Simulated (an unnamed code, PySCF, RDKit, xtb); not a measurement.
# Which structure has the formula GaN3H5F?, part 2 of 3

Only the formula GaN3H5F is given. Aim: find the structure of lowest free energy at 298.15 K, then its properties.

xtb, the unnamed code and PySCF; isolated molecules.

### 8 Harmonic analysis of the finalists

The lowest few in one piece go on as finalists (c815a, c430a, c430c drop out). Harmonic vibrations at PBE0-D3(BJ)/pcseg-1 test each finalist and give the zero-point energy and the thermal terms. The first, c872c:

The input, input.yaml:

```yaml
crystal:
  periodic: [false, false, false]
  atoms:
    - {symbol: F, position_ang: [0.539581, 1.230233, -2.193610]}
    - {symbol: Ga, position_ang: [0.118763, 0.606289, -0.576087]}
    - {symbol: "N", position_ang: [-0.686034, 3.269155, 0.167322]}
    - {symbol: N, position_ang: [-0.524435, 1.913752, 0.518667]}
    - {symbol: "N", position_ang: [0.278465, -1.190313, -0.324715]}
    - {symbol: H, position_ang: [0.214198, 3.667329, -0.091531]}
    - {symbol: H, position_ang: [-1.287303, 3.344156, -0.650506]}
    - {symbol: H, position_ang: [-0.838936, 1.741134, 1.463173]}
    - {symbol: H, position_ang: [0.863826, -1.709861, -0.968257]}
    - {symbol: H, position_ang: [0.350626, -1.567281, 0.612063]}
basis:
  gaussian: {orbitals: pcseg-1.json}
total_charge: 0
magnetization: {spin_polarized: false, initial_magnetization: 0}
hamiltonian: {xc: {name: PBE0}, dispersion: d3bj}
scf: {lower_state_search: "off"}
phonons: {}
```

The basis set pcseg-1 is read from a file made from the Basis Set Exchange's data (not shown).

Run with:

```
$ dft run input.yaml --threads 2 --pin off --max-ram 4350MiB --events-out events.jsonl --progress --plain --runs-dir runs
```

Log (excerpt; [...] marks lines left out):

```text
Warning: RAYON_NUM_THREADS=2 ignored (pool sized by the plan → 2); use --threads N
Functional definition: PBE0
  name "PBE0"
[...]
1147 factors; integrals over basis functions are off by at most 2.5e-4 eV
[...]
mean field -59625.27795654 eV, -2191.1885494379 hartree, gradient 4.6e-6 eV, S^2 0.000000; 0 other end points of the search recorded, 0 dependent functions left out
[...]
Atom 9 at     0.350626    -1.567281     0.612063 Å, force     0.000311    -0.000240     0.000348 eV/Å
Dipole moment:     0.114925    -0.298440     0.384077 e Å
Vibrations: 97.66 103.56 153.95 166.29 183.30 284.50 316.58 345.02 457.63 629.89 674.96 722.72 803.97 933.74 1204.17 1324.99 1413.90 1543.05 1682.33 3495.65 3580.85 3591.90 3631.47 3701.04 cm⁻¹, zero-point energy 1.924430 eV
Checks for a lower state left out: stability, starts, cluster_reference, orbital_swaps, neighbouring_geometries, increment
```

Wall time 73 s (2 threads of Intel Xeon 6975P-C (Granite Rapids), shared host).

### 9 c346ar is a saddle point: moving off it

The lowest mode of c346ar is imaginary, 31i cm⁻¹. The structure is pushed 0.25 Å along it and relaxed again.

The input, input.yaml:

```yaml
crystal:
  periodic: [false, false, false]
  atoms:
    - {symbol: F, position_ang: [1.960804, -1.079213, 1.786722]}
    - {symbol: Ga, position_ang: [0.391746, -0.367788, 1.229237]}
    - {symbol: "N", position_ang: [-0.691494, 0.165805, 2.558252]}
    - {symbol: "N", position_ang: [0.066669, -0.261273, -0.601948]}
    - {symbol: "N", position_ang: [-0.303196, -1.633313, -0.866737]}
    - {symbol: H, position_ang: [-0.563836, -0.157608, 3.514518]}
    - {symbol: H, position_ang: [-1.655473, 0.403582, 2.371999]}
    - {symbol: H, position_ang: [0.770587, 0.120060, -1.255835]}
    - {symbol: H, position_ang: [-1.052570, -1.651570, -1.556026]}
    - {symbol: H, position_ang: [0.489528, -2.197984, -1.229019]}
basis:
  gaussian:
    orbitals: pcseg-1.json
hamiltonian:
  xc: pbe0
  dispersion: d3bj
scf:
  lower_state_search: off
relax:
  f_tol: 0.003
```

The basis set pcseg-1 is read from a file made from the Basis Set Exchange's data (not shown).

Run with:

```
$ dft run input.yaml --threads 2 --pin off --max-ram 4350MiB --events-out events.jsonl --progress --plain --runs-dir runs
```

Log (excerpt; [...] marks lines left out):

```text
Warning: RAYON_NUM_THREADS=2 ignored (pool sized by the plan → 2); use --threads N
[...]
[... 2 set-up lines as earlier in the session ...]
[...]
1148 factors; integrals over basis functions are off by at most 2.6e-4 eV
[...]
mean field -59625.06764323 eV, -2191.1808205663 hartree, gradient 3.8e-6 eV, S^2 0.000000; 0 other end points of the search recorded, 0 dependent functions left out
[...]
Atom 6 at    -1.631591    -0.607272     2.227170 Å, force    -0.001012    -0.000413     0.000228 eV/Å
Atom 7 at     1.339575    -0.839221    -1.061341 Å, force    -0.000310    -0.000053     0.000311 eV/Å
Atom 8 at    -0.993624    -0.735284    -1.691284 Å, force     0.000044     0.000250     0.000240 eV/Å
Atom 9 at    -0.598269    -2.265735    -1.231133 Å, force    -0.000063    -0.000139    -0.000081 eV/Å
Dipole moment:    -0.391584    -0.392369    -0.415800 e Å
Checks for a lower state left out: stability, starts, cluster_reference, orbital_swaps, neighbouring_geometries, increment
```

Wall time 29 s (2 threads of Intel Xeon 6975P-C (Granite Rapids), shared host).

The energy changes by -5.51 kcal/mol.

### 10 Thermal terms of the finalists

At 298.15 K and 1 atm, ideal gas, rigid rotor and harmonic oscillator:

```csv
label,SMILES,spin,point group,lowest mode (cm⁻¹),zero-point (kcal/mol),G − E (kcal/mol)
c346ar,N[NH][Ga]([NH2])[F],singlet,C1,95,44.4,23.6
c872c,N[NH][Ga]([NH2])[F],singlet,C1,98,44.4,23.4
c872d,N[NH][Ga]([NH2])[F],singlet,C1,90,44.3,23.4
```

Chiral structures get −RT ln 2 for their mirror image.

### 11 The final energy

Each finalist gets a single point at CCSD(T)/def2-SVP + MP2/def2-TZVPP - MP2/def2-SVP.

c346ar, CCSD(T)/def2-SVP:

The input, input.yaml:

```yaml
crystal:
  periodic: [false, false, false]
  atoms:
    - {symbol: F, position_ang: [2.218522, 0.293789, 1.868331]}
    - {symbol: Ga, position_ang: [0.620426, -0.258235, 1.302269]}
    - {symbol: "N", position_ang: [-0.790738, -0.081549, 2.433003]}
    - {symbol: N, position_ang: [0.553297, -0.840729, -0.420223]}
    - {symbol: N, position_ang: [-0.681288, -1.303786, -0.905067]}
    - {symbol: H, position_ang: [-0.623546, -0.021280, 3.429438]}
    - {symbol: H, position_ang: [-1.631591, -0.607272, 2.227170]}
    - {symbol: H, position_ang: [1.339575, -0.839221, -1.061341]}
    - {symbol: H, position_ang: [-0.993624, -0.735284, -1.691284]}
    - {symbol: H, position_ang: [-0.598269, -2.265735, -1.231133]}
basis:
  gaussian: {orbitals: def2-SVP}
correlation: {method: ccsd_t, frozen_orbitals: {H: 0, F: 1, "N": 1, Ga: 9}}
```

Run with:

```
$ dft run input.yaml --threads 2 --pin off --max-ram 4350MiB --events-out events.jsonl --progress --plain --runs-dir runs
```

Log (excerpt; [...] marks lines left out):

```text
Warning: RAYON_NUM_THREADS=2 ignored (pool sized by the plan → 2); use --threads N
Functional definition: HF
  name "HF"
[...]
1136 factors; integrals over basis functions are off by at most 1.3e-3 eV
[...]
mean field -59552.97281206 eV, -2188.5313843884 hartree, gradient 2.4e-6 eV, S^2 0.000000; 0 other end points of the search recorded, 0 dependent functions left out
13 core orbitals not correlated: weight in the atoms' cores, before any rotation towards them, 1.000 or more for the frozen orbitals, at most 0.000 for the correlated occupied ones
reference -59552.97281206 eV, -2188.5313843884 hartree; 20, 20 occupied and 80, 80 virtual orbitals, 1136 factors
second order -24.75896869 eV of doubles, -0.00000000 eV of singles
cycle   1  -24.49588898 eV  change    2.6e-1 eV  update   1.2e-1
[...]
cycle   9  -25.27050020 eV  change    1.8e-6 eV  update   3.2e-5
perturbative correction -0.65713952 eV, -0.0241494318 hartree
Total energy: -59578.90045178 eV, -2189.4842075737 hartree
```

It took 8.7 s on 2 threads of Intel Xeon 6975P-C (Granite Rapids), shared host; peak memory 0.61 GiB.

### 12 c346ar at MP2/def2-TZVPP

The input, input.yaml:

```yaml
crystal:
  periodic: [false, false, false]
  atoms:
    - symbol: F
      position_ang: [2.218522, 0.293789, 1.868331]
    - symbol: Ga
      position_ang: [0.620426, -0.258235, 1.302269]
    - symbol: "N"
      position_ang: [-0.790738, -0.081549, 2.433003]
    - symbol: N
      position_ang: [0.553297, -0.840729, -0.420223]
    - symbol: "N"
      position_ang: [-0.681288, -1.303786, -0.905067]
    - symbol: H
      position_ang: [-0.623546, -0.021280, 3.429438]
    - symbol: H
      position_ang: [-1.631591, -0.607272, 2.227170]
    - symbol: H
      position_ang: [1.339575, -0.839221, -1.061341]
    - symbol: H
      position_ang: [-0.993624, -0.735284, -1.691284]
    - symbol: H
      position_ang: [-0.598269, -2.265735, -1.231133]
basis:
  gaussian: {orbitals: def2-TZVPP}
correlation: {method: mp2, frozen_orbitals: {H: 0, F: 1, "N": 1, Ga: 9}}
```

Run with:

```
$ dft run input.yaml --threads 2 --pin off --max-ram 4350MiB --events-out events.jsonl --progress --plain --runs-dir runs
```

Log (excerpt; [...] marks lines left out):

```text
Warning: RAYON_NUM_THREADS=2 ignored (pool sized by the plan → 2); use --threads N
[... 2 set-up lines as earlier in the session ...]
[...]
1496 factors; integrals over basis functions are off by at most 1.1e-3 eV
[...]
mean field -59568.70277622 eV, -2189.1094499092 hartree, gradient 2.3e-6 eV, S^2 0.000000; 0 other end points of the search recorded, 0 dependent functions left out
13 core orbitals not correlated: weight in the atoms' cores, before any rotation towards them, 1.000 or more for the frozen orbitals, at most 0.000 for the correlated occupied ones
reference -59568.70277622 eV, -2189.1094499092 hartree; 20, 20 occupied and 209, 209 virtual orbitals, 1496 factors
second order -30.39178814 eV of doubles, -0.00000000 eV of singles
Total energy: -59599.09456436 eV, -2190.2263275231 hartree
```

Wall time 3.9 s (2 threads of Intel Xeon 6975P-C (Granite Rapids), shared host).

### 13 c872c at CCSD(T)/def2-SVP

The input, input.yaml:

```yaml
basis:
  gaussian: {orbitals: def2-SVP}
crystal:
  periodic: [false, false, false]
  atoms:
    - {symbol: F, position_ang: [0.539581, 1.230233, -2.193610]}
    - {symbol: Ga, position_ang: [0.118763, 0.606289, -0.576087]}
    - {symbol: "N", position_ang: [-0.686034, 3.269155, 0.167322]}
    - {symbol: N, position_ang: [-0.524435, 1.913752, 0.518667]}
    - {symbol: N, position_ang: [0.278465, -1.190313, -0.324715]}
    - {symbol: H, position_ang: [0.214198, 3.667329, -0.091531]}
    - {symbol: H, position_ang: [-1.287303, 3.344156, -0.650506]}
    - {symbol: H, position_ang: [-0.838936, 1.741134, 1.463173]}
    - {symbol: H, position_ang: [0.863826, -1.709861, -0.968257]}
    - {symbol: H, position_ang: [0.350626, -1.567281, 0.612063]}
correlation: {method: ccsd_t, frozen_orbitals: {H: 0, F: 1, "N": 1, Ga: 9}}
```

Run with:

```
$ dft run input.yaml --threads 2 --pin off --max-ram 4350MiB --events-out events.jsonl --progress --plain --runs-dir runs
```

Log (excerpt; [...] marks lines left out):

```text
Warning: RAYON_NUM_THREADS=2 ignored (pool sized by the plan → 2); use --threads N
[... 2 set-up lines as earlier in the session ...]
[...]
1136 factors; integrals over basis functions are off by at most 1.2e-3 eV
[...]
mean field -59552.87003443 eV, -2188.5276073802 hartree, gradient 5.3e-6 eV, S^2 0.000000; 0 other end points of the search recorded, 0 dependent functions left out
13 core orbitals not correlated: weight in the atoms' cores, before any rotation towards them, 1.000 or more for the frozen orbitals, at most 0.000 for the correlated occupied ones
reference -59552.87003443 eV, -2188.5276073802 hartree; 20, 20 occupied and 80, 80 virtual orbitals, 1136 factors
second order -24.77906188 eV of doubles, -0.00000000 eV of singles
cycle   1  -24.50711348 eV  change    2.7e-1 eV  update   1.2e-1
[...]
cycle   9  -25.28728348 eV  change   -2.4e-6 eV  update   3.7e-5
perturbative correction -0.66232548 eV, -0.0243400124 hartree
Total energy: -59578.81964339 eV, -2189.4812379202 hartree
```

Wall time 8.4 s (2 threads of Intel Xeon 6975P-C (Granite Rapids), shared host); peak memory 0.61 GiB.

### 14 Free energies and the winner

Energies in kcal/mol from c346ar; G adds the thermal terms to the CCSD(T)/def2-SVP + MP2/def2-TZVPP - MP2/def2-SVP energy.

```csv
label,SMILES,spin,PBE0-D3(BJ)/pcseg-1,HF/def2-SVP,MP2/def2-SVP,CCSD(T)/def2-SVP + MP2/def2-TZVPP - MP2/def2-SVP,G,share at equilibrium,T1
c346ar,N[NH][Ga]([NH2])[F],singlet,0.0,0.0,0.0,0.0,0.0,81.7 %,0.013
c872c,N[NH][Ga]([NH2])[F],singlet,1.2,2.4,1.9,1.3,1.1,12.2 %,0.013
c872d,N[NH][Ga]([NH2])[F],singlet,1.8,2.8,2.4,1.7,1.5,6.1 %,0.013
```

Lowest found: c346ar, `N[NH][Ga]([NH2])[F]`, a singlet of point group C1. Bond lengths: F1–Ga2 1.783 Å, Ga2–N3 1.817 Å, Ga2–N4 1.820 Å, N4–N5 1.405 Å, N3–H6 1.012 Å, N3–H7 1.013 Å, N4–H8 1.015 Å, N5–H9 1.019 Å, N5–H10 1.019 Å. Some angles: F1–Ga2–N3 117.9°, F1–Ga2–N4 115.6°, N3–Ga2–N4 126.3°, Ga2–N4–N5 117.7°, Ga2–N3–H6 119.4°, Ga2–N3–H7 117.9°, Ga2–N4–H8 124.7°, N5–N4–H8 117.6°, N4–N5–H9 110.6°, N4–N5–H10 110.5°.

```xyz
10

F     2.2185    0.2938    1.8683
Ga    0.6204   -0.2582    1.3023
N    -0.7907   -0.0815    2.4330
N     0.5533   -0.8407   -0.4202
N    -0.6813   -1.3038   -0.9051
H    -0.6235   -0.0213    3.4294
H    -1.6316   -0.6073    2.2272
H     1.3396   -0.8392   -1.0613
H    -0.9936   -0.7353   -1.6913
H    -0.5983   -2.2657   -1.2311
```

### 15 Density, orbitals and dipole (PBE0/def2-TZVPD)

The input, input.yaml:

```yaml
crystal:
  periodic: [false, false, false]
  atoms:
    - {symbol: F, position_ang: [2.218522, 0.293789, 1.868331]}
    - {symbol: Ga, position_ang: [0.620426, -0.258235, 1.302269]}
    - {symbol: N, position_ang: [-0.790738, -0.081549, 2.433003]}
    - {symbol: "N", position_ang: [0.553297, -0.840729, -0.420223]}
    - {symbol: "N", position_ang: [-0.681288, -1.303786, -0.905067]}
    - {symbol: H, position_ang: [-0.623546, -0.021280, 3.429438]}
    - {symbol: H, position_ang: [-1.631591, -0.607272, 2.227170]}
    - {symbol: H, position_ang: [1.339575, -0.839221, -1.061341]}
    - {symbol: H, position_ang: [-0.993624, -0.735284, -1.691284]}
    - {symbol: H, position_ang: [-0.598269, -2.265735, -1.231133]}
basis:
  gaussian: {orbitals: def2-TZVPD}
hamiltonian: {xc: {name: PBE0}}
output: {forces: true, orbitals: {seedname: orbitals}}
```

Run with:

```
$ dft run input.yaml --threads 2 --pin off --max-ram 4350MiB --events-out events.jsonl --progress --plain --runs-dir runs
```

Log (excerpt; [...] marks lines left out):

```text
Warning: RAYON_NUM_THREADS=2 ignored (pool sized by the plan → 2); use --threads N
[... 2 set-up lines as earlier in the session ...]
[...]
1413 factors; their error is unknown
[...]
mean field -59636.17194570 eV, -2191.5888961553 hartree, gradient 4.3e-5 eV, S^2 0.000000; 0 other end points of the search recorded, 0 dependent functions left out
[...]
reference -59636.17199025 eV, -2191.5888977926 hartree; 33, 33 occupied and 217, 217 virtual orbitals, 1413 factors
[...]
Atom 5 at    -0.623546    -0.021280     3.429438 Å, force    -0.047200    -0.019869    -0.219551 eV/Å
Atom 6 at    -1.631591    -0.607272     2.227170 Å, force     0.183464     0.120203     0.071149 eV/Å
Atom 7 at     1.339575    -0.839221    -1.061341 Å, force    -0.217164    -0.022348     0.113499 eV/Å
Atom 8 at    -0.993624    -0.735284    -1.691284 Å, force     0.037628    -0.103931     0.161594 eV/Å
Atom 9 at    -0.598269    -2.265735    -1.231133 Å, force    -0.035376     0.176043     0.078764 eV/Å
Dipole moment:    -0.378787    -0.366428    -0.400614 e Å
```

Run time: 5.7 s. Hardware: 2 threads of Intel Xeon 6975P-C (Granite Rapids), shared host; peak memory 0.78 GiB.

### 16 Frequencies after a tight-binding relaxation (GFN2-xTB)

The input, start.xyz:

```xyz
10
c346ar
F      2.218522     0.293789     1.868331
Ga     0.620426    -0.258235     1.302269
N     -0.790738    -0.081549     2.433003
N      0.553297    -0.840729    -0.420223
N     -0.681288    -1.303786    -0.905067
H     -0.623546    -0.021280     3.429438
H     -1.631591    -0.607272     2.227170
H      1.339575    -0.839221    -1.061341
H     -0.993624    -0.735284    -1.691284
H     -0.598269    -2.265735    -1.231133
```

Run with:

```
$ xtb start.xyz --gfn 2 --ohess tight
```

Log (excerpt; [...] marks lines left out):

```text
[...]
         ::                     SUMMARY                     ::
         :::::::::::::::::::::::::::::::::::::::::::::::::::::
         :: total energy             -17.266901695515 Eh    ::
         :: gradient norm              0.000452175596 Eh/a0 ::
         :: HOMO-LUMO gap              2.989236607065 eV    ::
         ::.................................................::
         :: SCC energy               -17.375350782059 Eh    ::
         :: -> isotropic ES            0.056449956811 Eh    ::
         :: -> anisotropic ES          0.001063165962 Eh    ::
         :: -> anisotropic XC          0.013151931936 Eh    ::
         :: -> dispersion             -0.004654742513 Eh    ::
         :: repulsion energy           0.108449086544 Eh    ::
         :: add. restraining           0.000000000000 Eh    ::
         :: total charge               0.000000000000 e     ::
         :::::::::::::::::::::::::::::::::::::::::::::::::::::
[...]
          | TOTAL ENERGY              -17.266901695515 Eh   |
          | TOTAL ENTHALPY            -17.192994015766 Eh   |
          | TOTAL FREE ENERGY         -17.236447036352 Eh   |
          | GRADIENT NORM               0.000452143353 Eh/α |
[...]
```

(Continued in part 3 of 3.)
